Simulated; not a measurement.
Task: energies of removing a hydrogen of C₂H₅NSn, SMILES [CH3][SnH2][C]#N, with the program's Python interface. Give the script and its output. Level of theory (for the species named): PBE0, def2-SVP basis, multiplicity 1.

```xyz
9

C    -0.7299    0.9403   -0.7027
Sn   -0.1481   -0.6422    0.5305
C     1.9043   -0.8246    0.4031
N     3.1619   -0.9185    0.3499
H    -1.8795    1.0798   -0.6738
H    -0.3009    1.9403   -0.3690
H    -0.4531    0.7860   -1.7599
H    -0.8573   -2.1046   -0.0249
H    -0.6089   -0.3027    2.2296
```

Script `c2h5nsn_bde.py`:
```python
"""Cost of removing each kind of hydrogen from C2H5NSn, fragments frozen."""

from dataclasses import dataclass

import dft as az
from ase import Atoms


@dataclass
class Options:
    basis_set: str = "def2-SVP"
    functional: str = "PBE0"


settings = Options()


def total_energy(molecule, charge=0, unpaired=0):
    calc = molecule.calculation().basis(gaussian=settings.basis_set).functional(settings.functional)
    if charge:
        calc = calc.charge(charge)
    if unpaired:
        calc = calc.spin("collinear", total=unpaired)
    report = calc.run().report
    if report["published_state_doubts"]:
        print("  doubts:", report["published_state_doubts"])
    return report["free_energy_ev"]

def without(molecule, index):
    rest = az.Crystal.molecule()
    for i, site in enumerate(molecule.cartesian_sites):
        if i != index:
            rest = rest.atom(site.symbol, site.position_ang)
    return rest

atoms = Atoms(["C", "Sn", "C", "N", "H", "H", "H", "H", "H"], positions=[
    [-0.7299, 0.9403, -0.7027],
    [-0.1481, -0.6422, 0.5305],
    [1.9043, -0.8246, 0.4031],
    [3.1619, -0.9185, 0.3499],
    [-1.8795, 1.0798, -0.6738],
    [-0.3009, 1.9403, -0.369],
    [-0.4531, 0.786, -1.7599],
    [-0.8573, -2.1046, -0.0249],
    [-0.6089, -0.3027, 2.2296],
])
c2h5nsn = az.Crystal.molecule_from_ase(atoms)

whole = total_energy(c2h5nsn, 0)
hydrogen = total_energy(az.Crystal.molecule().atom("H", (0, 0, 0)), 0, 1)
print(f"E(molecule) = {whole:.5f} eV, E(H) = {hydrogen:.5f} eV")
for index in [6, 8]:
    radical = total_energy(without(c2h5nsn, index), 0, 1)
    print(f"H{index}: homolysis {(radical + hydrogen - whole):.3f} eV")
```

Running `python c2h5nsn_bde.py` prints:
```text
E(molecule) = -9468.00229 eV, E(H) = -13.61361 eV
H6: homolysis 4.932 eV
H8: homolysis 3.227 eV
```

What to keep in mind:
- Total energies depend on the basis set; only differences at equal settings carry meaning.
- The geometry is a force-field or estimated start, not a minimum of this method, and the basis set is short of its limit. All parts are taken at fixed geometry, without zero-point energy.
- def2 sets replace the cores of elements past krypton by effective core potentials.
- The spin-orbit lowering of heavy atoms is left out.
- Wall time of the script: 15 s on 1 thread of Arm Neoverse V1, on a shared host, peak memory 0.3 GiB.
